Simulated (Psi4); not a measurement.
# Si5H12 (SMILES [SiH3][Si]([SiH3])([SiH3])[SiH3]): CCSD/6-31G(d) (spherical functions)

Aim: the vertical ionisation energy of Si5H12 at CCSD/6-31G* (spherical functions), from 2 runs. 

The results are computed with Psi4 1.11.

1 further run of the same task is left out (it didn't finish).

## Step 1: The system as given

Si5H12 has 17 atoms, charge 0, and is taken as a singlet. As SMILES, `[SiH3][Si]([SiH3])([SiH3])[SiH3]`. The shape is that of a PBE0-D4/def2-TZVP optimisation.

Bond lengths: Si1–Si2 2.336 Å, Si2–Si3 2.336 Å, Si2–Si4 2.336 Å, Si2–Si5 2.336 Å, Si1–H6 1.488 Å, Si1–H7 1.488 Å, Si1–H8 1.488 Å, Si3–H9 1.488 Å, Si3–H10 1.488 Å, Si3–H11 1.488 Å, Si4–H12 1.488 Å, Si4–H13 1.488 Å, Si4–H14 1.488 Å, Si5–H15 1.488 Å, Si5–H16 1.488 Å, Si5–H17 1.488 Å. Some angles: Si1–Si2–Si3 109.4°, Si1–Si2–Si4 109.5°, Si1–Si2–Si5 109.5°, Si3–Si2–Si4 109.5°, Si3–Si2–Si5 109.4°, Si4–Si2–Si5 109.6°, Si2–Si1–H6 110.2°, Si2–Si1–H7 110.2°, Si2–Si1–H8 110.3°, Si2–Si3–H9 110.2°.

## Step 2: A single-point energy at CCSD/6-31G(d) (spherical functions)

h12si5.xyz

```xyz
17
H12Si5
Si    -0.373100     1.166600    -1.986100
Si    -0.001900    -0.001100     0.002500
Si     2.215500     0.293800     0.674300
Si    -0.416100    -2.274200    -0.339800
Si    -1.431100     0.812800     1.661200
H     -0.119200     2.618800    -1.784800
H      0.535400     0.667300    -3.053500
H     -1.780200     0.986300    -2.434900
H      2.471100    -0.440400     1.942900
H      2.498300     1.738000     0.893800
H      3.142700    -0.220400    -0.369500
H     -0.165900    -3.037900     0.912300
H      0.474100    -2.804800    -1.407600
H     -1.830700    -2.482700    -0.751100
H     -2.850200     0.623200     1.256500
H     -1.199600     0.090200     2.941100
H     -1.188300     2.264000     1.882700
```

calc.py

```python
import psi4

psi4.set_memory('1600 MB')
psi4.set_num_threads(1)
psi4.set_output_file('h12si5.out', False)

with open('h12si5.xyz') as f:
    atoms = ''.join(f.readlines()[2:])
mol = psi4.geometry('0 1\n' + atoms + 'symmetry c1\nno_reorient\nno_com')

psi4.set_options({
    'basis': '6-31G*',
    'reference': 'rhf',
    'puream': True,
    'e_convergence': 1e-09,
    'd_convergence': 1e-08,
    'scf_type': 'pk',
    'num_frozen_docc': 25,
})

result = psi4.energy('ccsd')
print(f'total energy {result:.8f} hartree = {result * 27.211386:.5f} eV')
```

On the command line:

```console
$ python calc.py
```

h12si5.out:

```text
[...]
  Running in c1 symmetry.
[...]
  Nuclear repulsion =  497.685304239460038
[...]
  Multiplicity = 1
[...]
  Nalpha       = 41
  Nbeta        = 41
[...]
    Number of basis functions: 114
[...]
   @RHF iter   1: -1451.46183034333603   -1.07220e+00   1.97442e-03 DIIS/ADIIS
[...]
   @RHF iter   9: -1451.54612119024614   -3.31966e-11   3.93308e-09 DIIS
[...]
    Orbital Energies [Eh]
    ---------------------
    Doubly Occupied:
       1A    -68.759475     2A    -68.759466     3A    -68.759450
       4A    -68.759416     5A    -68.738186     6A     -6.125173
       7A     -6.125163     8A     -6.125149     9A     -6.125122
      10A     -6.108379    11A     -4.230268    12A     -4.230267
      13A     -4.230259    14A     -4.230258    15A     -4.230244
      16A     -4.230244    17A     -4.230217    18A     -4.230216
      19A     -4.230108    20A     -4.230098    21A     -4.230084
      22A     -4.230057    23A     -4.213032    24A     -4.213031
      25A     -4.213030    26A     -0.791846    27A     -0.719231
      28A     -0.719183    29A     -0.719175    30A     -0.596435
      31A     -0.500647    32A     -0.500617    33A     -0.500611
      34A     -0.489691    35A     -0.489658    36A     -0.481993
[...]
  @RHF Final Energy: -1451.54612119024614
   => Energetics <=
    Nuclear Repulsion Energy =            497.6853042394600379
    One-Electron Energy =               -3005.6400536667342749
    Two-Electron Energy =                1056.4086282370280969
    Total Energy =                      -1451.5461211902461400
[...]
 Multipole Moments:
 ------------------------------------------------------------------------------------
     Multipole            Electronic (a.u.)      Nuclear  (a.u.)        Total (a.u.)
 ------------------------------------------------------------------------------------
 L = 1.  Multiply by 2.5417464519 to convert [e a0] to [Debye]
 Dipole X            :          0.2002642           -0.2008779           -0.0006137
 Dipole Y            :          0.0511302           -0.0525344           -0.0014042
 Dipole Z            :         -0.3724878            0.3728430            0.0003552
 Magnitude           :                                                    0.0015731
[...]
      * MP2 total energy                      = -1451.948434543309759
[...]
      * CCSD total energy                     = -1452.041812941448597
```

The script printed:

```text
total energy -1452.04181294 hartree = -39512.07026 eV
```

Run time: 1.9 min. Hardware: 1 thread of AMD EPYC, shared host; peak memory 1.1 GiB.

## Step 3: The doublet cation

run.py

```python
import numpy as np
from ase.calculators.psi4 import Psi4
from ase import Atoms

a = Atoms(['Si', 'Si', 'Si', 'Si', 'Si', 'H', 'H', 'H', 'H', 'H', 'H', 'H', 'H', 'H', 'H', 'H', 'H'], positions=[
    [-0.373100, 1.166600, -1.986100],
    [-0.001900, -0.001100, 0.002500],
    [2.215500, 0.293800, 0.674300],
    [-0.416100, -2.274200, -0.339800],
    [-1.431100, 0.812800, 1.661200],
    [-0.119200, 2.618800, -1.784800],
    [0.535400, 0.667300, -3.053500],
    [-1.780200, 0.986300, -2.434900],
    [2.471100, -0.440400, 1.942900],
    [2.498300, 1.738000, 0.893800],
    [3.142700, -0.220400, -0.369500],
    [-0.165900, -3.037900, 0.912300],
    [0.474100, -2.804800, -1.407600],
    [-1.830700, -2.482700, -0.751100],
    [-2.850200, 0.623200, 1.256500],
    [-1.199600, 0.090200, 2.941100],
    [-1.188300, 2.264000, 1.882700],
])
calc = Psi4(atoms=a, method='ccsd', basis='6-31G*', memory='1600MB', num_threads=1, charge=1, multiplicity=2, label='psi4-calc', reference='uhf')
calc.psi4.set_options({'puream': True, 'e_convergence': 1e-09, 'd_convergence': 1e-08, 'scf_type': 'pk', 'num_frozen_docc': 25, 'maxiter': 100})
a.calc = calc

print(f'energy: {a.get_potential_energy():.6f} eV')
```

On the command line:

```console
$ python run.py
```

psi4-calc.dat:

```text
[...]
  Running in c1 symmetry.
[...]
  Nuclear repulsion =  497.685304239459981
[...]
  Multiplicity = 2
[...]
  Nalpha       = 41
  Nbeta        = 40
[...]
    Number of basis functions: 114
[...]
   @UHF iter   1: -1451.09951385536760   -7.09881e-01   2.10068e-03 DIIS/ADIIS
[...]
   @UHF iter  24: -1451.20911476396486   -1.56888e-11   4.31767e-09 DIIS
[...]
   @S^2 Observed:                7.626536271E-01
[...]
    Orbital Energies [Eh]
    ---------------------
    Alpha Occupied:
       1A    -68.988344     2A    -68.952361     3A    -68.918626
       4A    -68.918617     5A    -68.918518     6A     -6.354722
       7A     -6.325008     8A     -6.284935     9A     -6.284928
      10A     -6.284831    11A     -4.466022    12A     -4.456827
      13A     -4.456827    14A     -4.436414    15A     -4.426559
      16A     -4.426557    17A     -4.390684    18A     -4.390674
      19A     -4.390570    20A     -4.389556    21A     -4.389550
      22A     -4.389548    23A     -4.389542    24A     -4.389455
      25A     -4.389448    26A     -1.009719    27A     -0.918370
      28A     -0.876097    29A     -0.876005    30A     -0.787609
      31A     -0.692023    32A     -0.691991    33A     -0.665876
      34A     -0.642741    35A     -0.642601    36A     -0.638016
[...]
  @UHF Final Energy: -1451.20911476396486
   => Energetics <=
    Nuclear Repulsion Energy =            497.6853042394599811
    One-Electron Energy =               -2990.9542756710061440
    Two-Electron Energy =                1042.0598566675812435
    Total Energy =                      -1451.2091147639648625
  UHF NO Occupations:
  HONO-2 :   39  A 1.9991491
  HONO-1 :   40  A 1.9959423
[...]
 Multipole Moments:
 ------------------------------------------------------------------------------------
     Multipole            Electronic (a.u.)      Nuclear  (a.u.)        Total (a.u.)
 ------------------------------------------------------------------------------------
 L = 1.  Multiply by 2.5417464519 to convert [e a0] to [Debye]
 Dipole X            :          0.8877872            0.0030865            0.8908737
 Dipole Y            :          0.1103494            0.0057247            0.1160740
 Dipole Z            :          0.2727192           -0.0009828            0.2717364
 Magnitude           :                                                    0.9385999
[...]
      * MP2 total energy                      = -1451.598280832948376
[...]
      * CCSD total energy                     = -1451.695801185948994
```

The script printed:

```text
energy: -39502.654836 eV
```

Wall time 6.1 min (1 thread of AMD EPYC, shared host); peak memory 1.1 GiB.

## Step 4: Results

Level: CCSD/6-31G* (spherical functions), 25 core orbitals frozen.

| quantity | value |
| --- | --- |
| singlet Si5H12: total energy | -1452.04181 Eh |
| singlet Si5H12: HOMO energy (Hartree–Fock orbitals) | -10.45 eV |
| singlet Si5H12: LUMO energy (Hartree–Fock orbitals) | 3.03 eV |
| singlet Si5H12: HOMO–LUMO gap (Hartree–Fock orbitals) | 13.47 eV |
| singlet Si5H12: correlation energy (25 core orbitals frozen) | -495.7 mEh |
| singlet Si5H12: T1 diagnostic | 0.015 |
| doublet cation: total energy | -1451.69580 Eh |
| doublet cation: HOMO energy (Hartree–Fock orbitals) (highest over α and β) | -15.05 eV |
| doublet cation: LUMO energy (Hartree–Fock orbitals) (lowest over α and β) | -7.90 eV |
| doublet cation: correlation energy (25 core orbitals frozen) | -486.7 mEh |
| doublet cation: ⟨S²⟩ of the reference determinant | 0.763 |
| doublet cation: T1 diagnostic | 0.029 |
| vertical ionisation energy (to the doublet cation) | 9.415 eV |

What this shows: Removing an electron at fixed nuclei costs 9.42 eV (908 kJ/mol).
